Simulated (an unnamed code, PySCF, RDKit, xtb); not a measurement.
**CH3GaLi: a search for the lowest isomer**

Given the formula CH3GaLi (odd number of electrons) and nothing else, which arrangement of the atoms is the most stable in the gas at 200 K, and what are its properties?

Plan: many cheap relaxations first (GFN2-xTB), then density-functional screening, relaxation at PBE0-D3(BJ)/def2-SVP, vibrations and a final energy. The numbers are computed, not measured.

4 further runs of the same task are left out: 1 for a known fault of the program, 3 set aside as unsound or not needed.

## 1. Possible bonding patterns

All bonding patterns within simple valence rules are listed by program: one Lewis structure each, at most two rings and one unusual centre or charged pair. O–O, O–halogen and N–halogen bonds and N–N–N chains are not drawn. 

```csv
label,SMILES,spin
c055,[Li][GaH][CH2],doublet
c208,[Li][CH2][GaH],doublet
c283,[Li][CH][GaH2],doublet
c409,[CH2][Li-][GaH+],doublet
c604,[Li][Ga][CH3],doublet
```

Candidates are built by distance geometry, with a force field where one applies, in up to four conformers (letters a to d). 16 starts with atoms placed at random are added, to find patterns that the rules miss.

## 2. Cheap relaxation of all starts

All 21 starts are relaxed the same way. One of them, c822 (atoms placed at random), in full:

The input, start.xyz:

```xyz
6
c822
C     -1.720230    -0.414380     0.435060
Ga    -0.765310    -1.925620    -0.413560
Li     0.870370     0.838760     0.031240
H     -1.369710    -0.292770     1.463920
H      1.795000    -0.846080     0.306890
H     -0.909440     0.250170     0.346970
```

The run is started by

```
$ xtb start.xyz --gfn 2 --opt --uhf 1
```

Output, cut to the lines that bear on the results:

```text
* xtb version 6.7.1
[...]
          :  # basis functions                  21          :
[...]
          :  # electrons                        11          :
[...]
          :  Hamiltonian                  GFN2-xTB          :
[...]
          :  net charge                          0          :
          :  unpaired electrons                  1          :
[...]
   *** convergence criteria satisfied after 13 iterations ***
[...]
   *** GEOMETRY OPTIMIZATION CONVERGED AFTER 40 ITERATIONS ***
[...]
   *** convergence criteria satisfied after 3 iterations ***
[...]
         ::                     SUMMARY                     ::
         :::::::::::::::::::::::::::::::::::::::::::::::::::::
         :: total energy              -5.059859041767 Eh    ::
         :: gradient norm              0.000711200176 Eh/a0 ::
         :: HOMO-LUMO gap              3.624040015091 eV    ::
         ::.................................................::
         :: SCC energy                -5.104056416825 Eh    ::
         :: -> isotropic ES            0.022883197179 Eh    ::
         :: -> anisotropic ES          0.007240692588 Eh    ::
         :: -> anisotropic XC         -0.011947824784 Eh    ::
         :: -> dispersion             -0.002849932894 Eh    ::
         :: repulsion energy           0.044197375058 Eh    ::
         :: add. restraining           0.000000000000 Eh    ::
         :: total charge               0.000000000001 e     ::
         :::::::::::::::::::::::::::::::::::::::::::::::::::::
[...]
         6        1.0000           -0.3214696              -8.7476 (HOMO)
         7                         -0.1882886              -5.1236 (LUMO)
[...]
     #   Z          covCN         q      C6AA      α(0)
     1   6 C        3.456    -0.283    29.312     8.168
     2  31 Ga       1.024     0.230   318.110    45.509
     3   3 Li       1.737     0.386    36.591    18.295
     4   1 H        0.923     0.012     2.865     2.647
     5   1 H        0.811    -0.356    35.837     9.399
     6   1 H        0.923     0.012     2.860     2.645
[...]
     #   Z sym  total        # sym  WBO       # sym  WBO       # sym  WBO
 ---------------------------------------------------------------------------
     1   6 C    3.164 --     2 Ga   1.201     6 H    0.934     4 H    0.934
     2  31 Ga   1.286 --     1 C    1.201
     3   3 Li   0.825 --     5 H    0.840
     4   1 H    1.000 --     1 C    0.934
     5   1 H    0.873 --     3 Li   0.840
     6   1 H    1.000 --     1 C    0.934
 ---------------------------------------------------------------------------
[...]
molecular dipole:
                 x           y           z       tot (Debye)
 q only:       -1.173      -0.911      -0.581
   full:       -3.206      -1.426      -1.224       9.447
molecular quadrupole (traceless):
[...]
          | TOTAL ENERGY               -5.059859041767 Eh   |
          | GRADIENT NORM               0.000711200176 Eh/α |
          | HOMO-LUMO GAP               3.624040015091 eV   |
           -------------------------------------------------
[...]
```

## 3. Distinct minima at GFN2-xTB

18 of the 21 relaxations converged; 13 ended on a minimum already found. 5 distinct structures remain:

```csv
label,start,SMILES after,spin,energy (kcal/mol),note
c055a,drawn and random,[LiH][CH2][Ga],doublet,0.0,bonds changed
c627,random,[LiH]1[CH2][Ga]1 ‡,doublet,2.0,
c979,random,[Li]1[CH3][Ga]1 ‡,doublet,8.7,
c409a,drawn and random,[Li][CH2][GaH],doublet,23.4,bonds changed
c453,random,[LiH]1[CH][GaH]1 ‡,doublet,44.0,
```

‡ marks the bonded skeleton alone, with all bonds drawn single: no Lewis structure was assigned that passes a check against the bond lengths.

GFN2-xTB has no spin polarisation, so it can't rank spin states and is rough for open shells.

## 4. Screening with a density functional

A choice of the minima (the low ones first, few conformers of a pattern, up to a cap) and the lowest that fell apart get a single point at r2SCAN-D4/def2-SVP on the tight-binding geometry, and one at HF/STO-3G for comparison. The first, c055a:

The input, input.yaml:

```yaml
crystal:
  periodic: [false, false, false]
  atoms:
    - {symbol: C, position_ang: [-0.477120, -1.115794, 0.625485]}
    - {symbol: Ga, position_ang: [-0.328080, 0.640261, 1.624955]}
    - {symbol: Li, position_ang: [0.757759, -1.052425, -1.034581]}
    - {symbol: H, position_ang: [1.388128, -1.517070, -2.223430]}
    - {symbol: H, position_ang: [-0.207298, -1.972125, 1.270479]}
    - {symbol: H, position_ang: [-1.519576, -1.313250, 0.313240]}
basis:
  gaussian:
    orbitals: def2-SVP
magnetization:
  spin_polarized: true
  initial_magnetization: 1
hamiltonian:
  xc: {name: r2SCAN}
  dispersion: d4
scf:
  lower_state_search: "off"
```

The run is started by

```
$ dft run input.yaml --threads 1 --pin off --max-ram 2610MiB --events-out events.jsonl --progress --plain --runs-dir runs
```

Output, cut to the lines that bear on the results:

```text
Warning: RAYON_NUM_THREADS=1 ignored (pool sized by the plan → 1); use --threads N
Functional definition: r2SCAN
  name "r2SCAN"
[...]
823 factors; their error is unknown
[...]
mean field -53656.55791911 eV, -1971.8421338062 hartree, gradient 2.7e-6 eV, S^2 0.776910; 0 other end points of the search recorded, 0 dependent functions left out
reference -53656.55795257 eV, -1971.8421350359 hartree; 22, 21 occupied and 48, 49 virtual orbitals, 823 factors
Total energy: -53656.58115276 eV, -1971.8429876269 hartree
Checks for a lower state left out: stability, starts, cluster_reference, orbital_swaps, neighbouring_geometries, increment
```

Wall time 9.3 s (1 thread of Intel Xeon at 2.50GHz (Skylake/Cascade Lake), shared host).

Relative energies in kcal/mol, each column from its lowest structure that stays in one piece:

```csv
label,SMILES,spin,GFN2-xTB,HF/STO-3G,r2SCAN-D4/def2-SVP
c979,[Li]1[CH3][Ga]1 ‡,doublet,8.7,0.0,0.0
c409a,[Li][CH2][GaH],doublet,23.4,83.1,40.2
c055a,[LiH][CH2][Ga],doublet,0.0,39.7,46.3
c627,[LiH]1[CH2][Ga]1 ‡,doublet,2.0,39.6,58.2
```

‡ marks the bonded skeleton alone, with all bonds drawn single: no Lewis structure was assigned that passes a check against the bond lengths.

## 5. Refinement at PBE0-D3(BJ)/def2-SVP

3 candidates are relaxed at PBE0-D3(BJ)/def2-SVP (chosen among the lowest in one piece). The first, c979:

The input, input.yaml:

```yaml
crystal:
  periodic: [false, false, false]
  atoms:
    - {symbol: C, position_ang: [1.107151, 0.775453, -0.068366]}
    - {symbol: Ga, position_ang: [-0.526836, 1.729889, 0.964022]}
    - {symbol: Li, position_ang: [-0.701873, -0.832015, 0.290989]}
    - {symbol: H, position_ang: [1.463748, -0.090126, 0.527602]}
    - {symbol: H, position_ang: [0.743198, 0.354260, -1.028347]}
    - {symbol: H, position_ang: [2.015223, 1.341898, -0.326850]}
basis:
  gaussian:
    orbitals: def2-SVP
magnetization:
  spin_polarized: true
  initial_magnetization: 1
hamiltonian:
  xc: {name: PBE0}
  dispersion: d3bj
relax:
  f_tol: 0.003
```

The run is started by

```
$ dft run input.yaml --threads 1 --pin off --max-ram 2610MiB --events-out events.jsonl --progress --plain --runs-dir runs
```

Output, cut to the lines that bear on the results:

```text
Warning: RAYON_NUM_THREADS=1 ignored (pool sized by the plan → 1); use --threads N
[...]
Functional definition: PBE0
  name "PBE0"
[...]
800 factors; integrals over basis functions are off by at most 2.8e-4 eV
[...]
mean field -53650.85884320 eV, -1971.6326966295 hartree, gradient 1.3e-5 eV, S^2 0.758938; 2 other end points of the search recorded, 0 dependent functions left out
[...]
reference -53650.85888581 eV, -1971.6326981952 hartree; 22, 21 occupied and 48, 49 virtual orbitals, 800 factors
relax step   1: F+E_penalty+E_count = -53650.95279607 eV  Δ(F+E_penalty+E_count) = +0.000e0 eV  max|allowed force component| = 5.300e-1 eV/Å  Δτ_max = 0.0000 Å  (43 SCF iters, accepted)
[...]
relax step   7: F+E_penalty+E_count = -53651.17422480 eV  Δ(F+E_penalty+E_count) = -3.149e-5 eV  max|allowed force component| = 1.015e-2 eV/Å  Δτ_max = 0.0039 Å  (32 SCF iters, accepted)
[...]
800 factors; integrals over basis functions are off by at most 2.9e-4 eV
mean field -53651.07939902 eV, -1971.6408019063 hartree, gradient 2.0e-5 eV, S^2 0.756007; 3 other end points of the search recorded, 0 dependent functions left out
[...]
reference -53651.07944668 eV, -1971.6408036575 hartree; 22, 21 occupied and 48, 49 virtual orbitals, 800 factors
Total energy: -53651.17427858 eV, -1971.6442886659 hartree
Atom 0 at     1.023721     0.615328    -0.076767 Å, force     0.000080    -0.000174     0.000012 eV/Å
Atom 1 at    -0.542080     1.845767     1.004017 Å, force    -0.000000    -0.000078     0.000064 eV/Å
Atom 2 at    -0.540800    -0.618822     0.281314 Å, force    -0.000085     0.000023    -0.000057 eV/Å
Atom 3 at     1.547666    -0.203733     0.466598 Å, force    -0.000145     0.000370    -0.000220 eV/Å
Atom 4 at     0.821944     0.247226    -1.108562 Å, force     0.000179     0.000040     0.000331 eV/Å
Atom 5 at     1.790159     1.393593    -0.207550 Å, force    -0.000030    -0.000180    -0.000130 eV/Å
Dipole moment:     0.259049    -0.756386    -0.341006 e Å
```

It took 76 s on 1 thread of Intel Xeon at 2.50GHz (Skylake/Cascade Lake), shared host.

Energy change by step (eV): 0.0000, -0.1423, -0.2019, -0.2180, -0.2211, -0.2214, -0.2214, -0.2214.

After the run. Bond lengths: C1–Li3 2.025 Å, Ga2–Li3 2.568 Å, C1–H4 1.114 Å, C1–H5 1.114 Å, C1–H6 1.100 Å. Angles: C1–Li3–Ga2 57.7°, Li3–C1–H4 80.2°, Li3–C1–H5 79.8°, Li3–C1–H6 172.2°, H4–C1–H5 107.1°, H4–C1–H6 104.5°, H5–C1–H6 104.5°.

## 6. Ranking at PBE0-D3(BJ)/def2-SVP

```csv
label,spin,r2SCAN-D4/def2-SVP (kcal/mol),"PBE0-D3(BJ)/def2-SVP, relaxed (kcal/mol)",time,note
c979,doublet,0.0,0.0,76 s,
c055a,doublet,46.3,14.6,4.3 min,H-bridged
c409a,doublet,40.2,18.7,2.8 min,
```

c979: Bond lengths: C1–Li3 2.025 Å, Ga2–Li3 2.568 Å, C1–H4 1.114 Å, C1–H5 1.114 Å, C1–H6 1.100 Å. Angles: C1–Li3–Ga2 57.7°, Li3–C1–H4 80.2°, Li3–C1–H5 79.8°, Li3–C1–H6 172.2°, H4–C1–H5 107.1°, H4–C1–H6 104.5°, H5–C1–H6 104.5°.

c055a: Bond lengths: C1–Ga2 1.974 Å, C1–Li3 2.031 Å, Ga2–H4 1.755 Å, C1–H5 1.101 Å, C1–H6 1.115 Å. Angles: Ga2–C1–Li3 79.3°, C1–Ga2–H4 96.9°, Ga2–C1–H5 116.4°, Ga2–C1–H6 107.9°, Li3–C1–H5 140.9°, Li3–C1–H6 100.7°, H5–C1–H6 106.9°. H4 bridges Ga2 and Li3 (1.755 and 1.855 Å).

c409a: Bond lengths: C1–Ga2 1.918 Å, C1–Li3 1.987 Å, C1–H4 1.108 Å, C1–H5 1.105 Å, Ga2–H6 1.615 Å. Angles: Ga2–C1–Li3 107.8°, C1–Ga2–H6 120.9°, Ga2–C1–H4 111.3°, Ga2–C1–H5 114.0°, Li3–C1–H4 107.4°, Li3–C1–H5 105.7°, H4–C1–H5 110.2°.

## 7. Are they minima? Harmonic frequencies

The lowest few in one piece go on as finalists. Harmonic vibrations at PBE0-D3(BJ)/def2-SVP test each finalist and give the zero-point energy and the thermal terms. The first, c979:

The input, input.yaml:

```yaml
crystal:
  periodic: [false, false, false]
  atoms:
    - {symbol: C, position_ang: [1.023721, 0.615328, -0.076767]}
    - {symbol: Ga, position_ang: [-0.542080, 1.845767, 1.004017]}
    - {symbol: Li, position_ang: [-0.540800, -0.618822, 0.281314]}
    - {symbol: H, position_ang: [1.547666, -0.203733, 0.466598]}
    - {symbol: H, position_ang: [0.821944, 0.247226, -1.108562]}
    - {symbol: H, position_ang: [1.790159, 1.393593, -0.207550]}
basis:
  gaussian: {orbitals: def2-SVP}
magnetization: {spin_polarized: true, initial_magnetization: 1}
hamiltonian: {xc: pbe0, dispersion: d3bj}
scf: {lower_state_search: "off"}
phonons: {}
```

The run is started by

```
$ dft run input.yaml --threads 1 --pin off --max-ram 2610MiB --events-out events.jsonl --progress --plain --runs-dir runs
```

Output, cut to the lines that bear on the results:

```text
Warning: RAYON_NUM_THREADS=1 ignored (pool sized by the plan → 1); use --threads N
[... 2 set-up lines as earlier in the session ...]
[...]
800 factors; integrals over basis functions are off by at most 3.1e-4 eV
[...]
mean field -53651.07939900 eV, -1971.6408019056 hartree, gradient 4.5e-6 eV, S^2 0.756007; 0 other end points of the search recorded, 0 dependent functions left out
[...]
reference -53651.07944663 eV, -1971.6408036560 hartree; 22, 21 occupied and 48, 49 virtual orbitals, 800 factors
[...]
800 factors; integrals over basis functions are off by at most 3.1e-4 eV
mean field -53651.07928276 eV, -1971.6407976336 hartree, gradient 2.5e-6 eV, S^2 0.756010; 0 other end points of the search recorded, 0 dependent functions left out
[...]
reference -53651.07933037 eV, -1971.6407993835 hartree; 22, 21 occupied and 48, 49 virtual orbitals, 800 factors
[...]
800 factors; integrals over basis functions are off by at most 3.1e-4 eV
[...]
WARN: phonons: modes at or below zero, which the zero-point energy, F, S and C_V leave out: 1, the lowest at -57.81 cm⁻¹. A minimum has none, and a first-order saddle one
Total energy: -53651.17427854 eV, -1971.6442886643 hartree
Atom 0 at     1.023721     0.615328    -0.076767 Å, force     0.000006    -0.000273     0.000028 eV/Å
Atom 1 at    -0.542080     1.845767     1.004017 Å, force    -0.000044     0.000017     0.000111 eV/Å
Atom 2 at    -0.540800    -0.618822     0.281314 Å, force    -0.000011     0.000043    -0.000084 eV/Å
Atom 3 at     1.547666    -0.203733     0.466598 Å, force    -0.000120     0.000374    -0.000246 eV/Å
Atom 4 at     0.821944     0.247226    -1.108562 Å, force     0.000216     0.000037     0.000320 eV/Å
Atom 5 at     1.790159     1.393593    -0.207550 Å, force    -0.000047    -0.000198    -0.000129 eV/Å
Dipole moment:     0.259051    -0.756385    -0.341005 e Å
Vibrations: -57.81 266.15 287.12 392.35 443.45 529.70 1153.08 1413.96 1431.73 2945.53 3028.90 3152.30 cm⁻¹, zero-point energy 0.932625 eV
Checks for a lower state left out: stability, starts, cluster_reference, orbital_swaps, neighbouring_geometries, increment
```

It took 3.2 min on 1 thread of Intel Xeon at 2.50GHz (Skylake/Cascade Lake), shared host.

## 8. c979 is a saddle point: moving off it

The lowest mode of c979 is imaginary, 58i cm⁻¹. The structure is pushed 0.25 Å along it and relaxed again.

The input, input.yaml:

```yaml
crystal:
  periodic: [false, false, false]
  atoms:
    - {symbol: C, position_ang: [1.022704, 0.614229, -0.075700]}
    - {symbol: Ga, position_ang: [-0.527944, 1.839735, 1.004610]}
    - {symbol: Li, position_ang: [-0.555666, -0.610492, 0.244231]}
    - {symbol: H, position_ang: [1.638053, -0.038523, 0.634715]}
    - {symbol: H, position_ang: [0.853245, 0.009123, -1.036339]}
    - {symbol: H, position_ang: [1.710819, 1.446354, -0.393870]}
basis:
  gaussian: {orbitals: def2-SVP}
magnetization: {spin_polarized: true, initial_magnetization: 1}
hamiltonian: {xc: pbe0, dispersion: d3bj}
relax: {f_tol: 0.003}
```

The run is started by

```
$ dft run input.yaml --threads 1 --pin off --max-ram 2610MiB --events-out events.jsonl --progress --plain --runs-dir runs
```

Output, cut to the lines that bear on the results:

```text
Warning: RAYON_NUM_THREADS=1 ignored (pool sized by the plan → 1); use --threads N
[...]
[... 2 set-up lines as earlier in the session ...]
[...]
803 factors; integrals over basis functions are off by at most 3.7e-4 eV
[...]
mean field -53651.03867704 eV, -1971.6393054010 hartree, gradient 1.1e-5 eV, S^2 0.756025; 2 other end points of the search recorded, 0 dependent functions left out
[...]
reference -53651.03872453 eV, -1971.6393071463 hartree; 22, 21 occupied and 48, 49 virtual orbitals, 803 factors
relax step   1: F+E_penalty+E_count = -53651.13338549 eV  Δ(F+E_penalty+E_count) = +0.000e0 eV  max|allowed force component| = 7.477e-1 eV/Å  Δτ_max = 0.0000 Å  (47 SCF iters, accepted)
[...]
relax step   4: F+E_penalty+E_count = -53651.17666684 eV  Δ(F+E_penalty+E_count) = -4.752e-4 eV  max|allowed force component| = 1.829e-2 eV/Å  Δτ_max = 0.0090 Å  (35 SCF iters, accepted)
[...]
803 factors; integrals over basis functions are off by at most 4.6e-4 eV
mean field -53651.11408560 eV, -1971.6420766144 hartree, gradient 3.9e-6 eV, S^2 0.755863; 3 other end points of the search recorded, 0 dependent functions left out
[...]
reference -53651.11413236 eV, -1971.6420783328 hartree; 22, 21 occupied and 48, 49 virtual orbitals, 803 factors
Total energy: -53651.20880801 eV, -1971.6455575988 hartree
Atom 0 at     1.043636     0.551388    -0.038316 Å, force     0.001201    -0.000642     0.000156 eV/Å
Atom 1 at    -0.385173     1.667802     1.303920 Å, force    -0.000111    -0.000202     0.000093 eV/Å
Atom 2 at    -0.833828    -0.341817    -0.191001 Å, force    -0.000022     0.000097     0.000105 eV/Å
Atom 3 at     1.839886     0.308537     0.689413 Å, force    -0.000627     0.000261     0.000315 eV/Å
Atom 4 at     1.043645    -0.316614    -0.743270 Å, force    -0.000255     0.001003    -0.000080 eV/Å
Atom 5 at     1.433044     1.391130    -0.643100 Å, force    -0.000187    -0.000516    -0.000589 eV/Å
Dipole moment:     0.046726    -0.675092    -0.562319 e Å
```

Run time: 2.4 min. Hardware: 1 thread of Intel Xeon at 2.50GHz (Skylake/Cascade Lake), shared host.

The energy changes by -0.80 kcal/mol.

## 9. Zero-point energy and free-energy terms

At 200 K and 1 atm, ideal gas, rigid rotor and harmonic oscillator:

```csv
label,SMILES,spin,point group,lowest mode (cm⁻¹),zero-point (kcal/mol),G − E (kcal/mol)
c979,[H]1[Li]2[Ga][CH2]12 ‡,doublet,Cs,144,21.9,10.9
c055a,[H]1[Li][CH2][Ga]1 ‡,doublet,C1,211,18.5,7.4
c409a,[Li][CH2][GaH],doublet,C1,129,18.7,7.4
```

Chiral structures get −RT ln 2 for their mirror image.

‡ marks the bonded skeleton alone, with all bonds drawn single: no Lewis structure was assigned that passes a check against the bond lengths.

## 10. Last filter: a higher level

Single points at CCSD(T)/def2-TZVP on the refined geometries decide the order.

c979, CCSD(T)/def2-TZVP:

The input, input.yaml:

```yaml
crystal:
  periodic: [false, false, false]
  atoms:
    - {symbol: C, position_ang: [1.043636, 0.551388, -0.038316]}
    - {symbol: Ga, position_ang: [-0.385173, 1.667802, 1.303920]}
    - {symbol: Li, position_ang: [-0.833828, -0.341817, -0.191001]}
    - {symbol: H, position_ang: [1.839886, 0.308537, 0.689413]}
    - {symbol: H, position_ang: [1.043645, -0.316614, -0.743270]}
    - {symbol: H, position_ang: [1.433044, 1.391130, -0.643100]}
basis:
  gaussian:
    orbitals: def2-TZVP
magnetization:
  spin_polarized: true
  initial_magnetization: 1
correlation:
  method: ccsd_t
  frozen_orbitals: {C: 1, Ga: 9, Li: 0, H: 0}
scf:
  omitted_lower_state_checks: [cluster_reference]
```

The run is started by

```
$ dft run input.yaml --threads 1 --pin off --max-ram 2610MiB --events-out events.jsonl --progress --plain --runs-dir runs
```

Output, cut to the lines that bear on the results:

```text
Warning: RAYON_NUM_THREADS=1 ignored (pool sized by the plan → 1); use --threads N
Functional definition: HF
  name "HF"
[...]
819 factors; integrals over basis functions are off by at most 1.1e-3 eV
[...]
mean field -53614.36419640 eV, -1970.2915430965 hartree, gradient 2.6e-6 eV, S^2 0.785583; 7 other end points of the search recorded, 0 dependent functions left out
10 core orbitals not correlated: weight in the atoms' cores, before any rotation towards them, 1.000 or more for the frozen orbitals, at most 0.000 for the correlated occupied ones
reference -53614.36419640 eV, -1970.2915430965 hartree; 12, 11 occupied and 89, 90 virtual orbitals, 819 factors
second order -11.38582226 eV of doubles, -0.00000000 eV of singles
cycle   1  -11.53008420 eV  change   -1.4e-1 eV  update   9.7e-2
[...]
cycle  12  -12.03187165 eV  change    2.0e-5 eV  update   1.5e-5
perturbative correction -0.46845815 eV, -0.0172155194 hartree
Total energy: -53626.86452620 eV, -1970.7509217437 hartree
Checks for a lower state left out: cluster_reference
```

Run time: 88 s. Hardware: 1 thread of Intel Xeon at 2.50GHz (Skylake/Cascade Lake), shared host; peak memory 0.97 GiB.

(Part 1 of 2 ends here.)
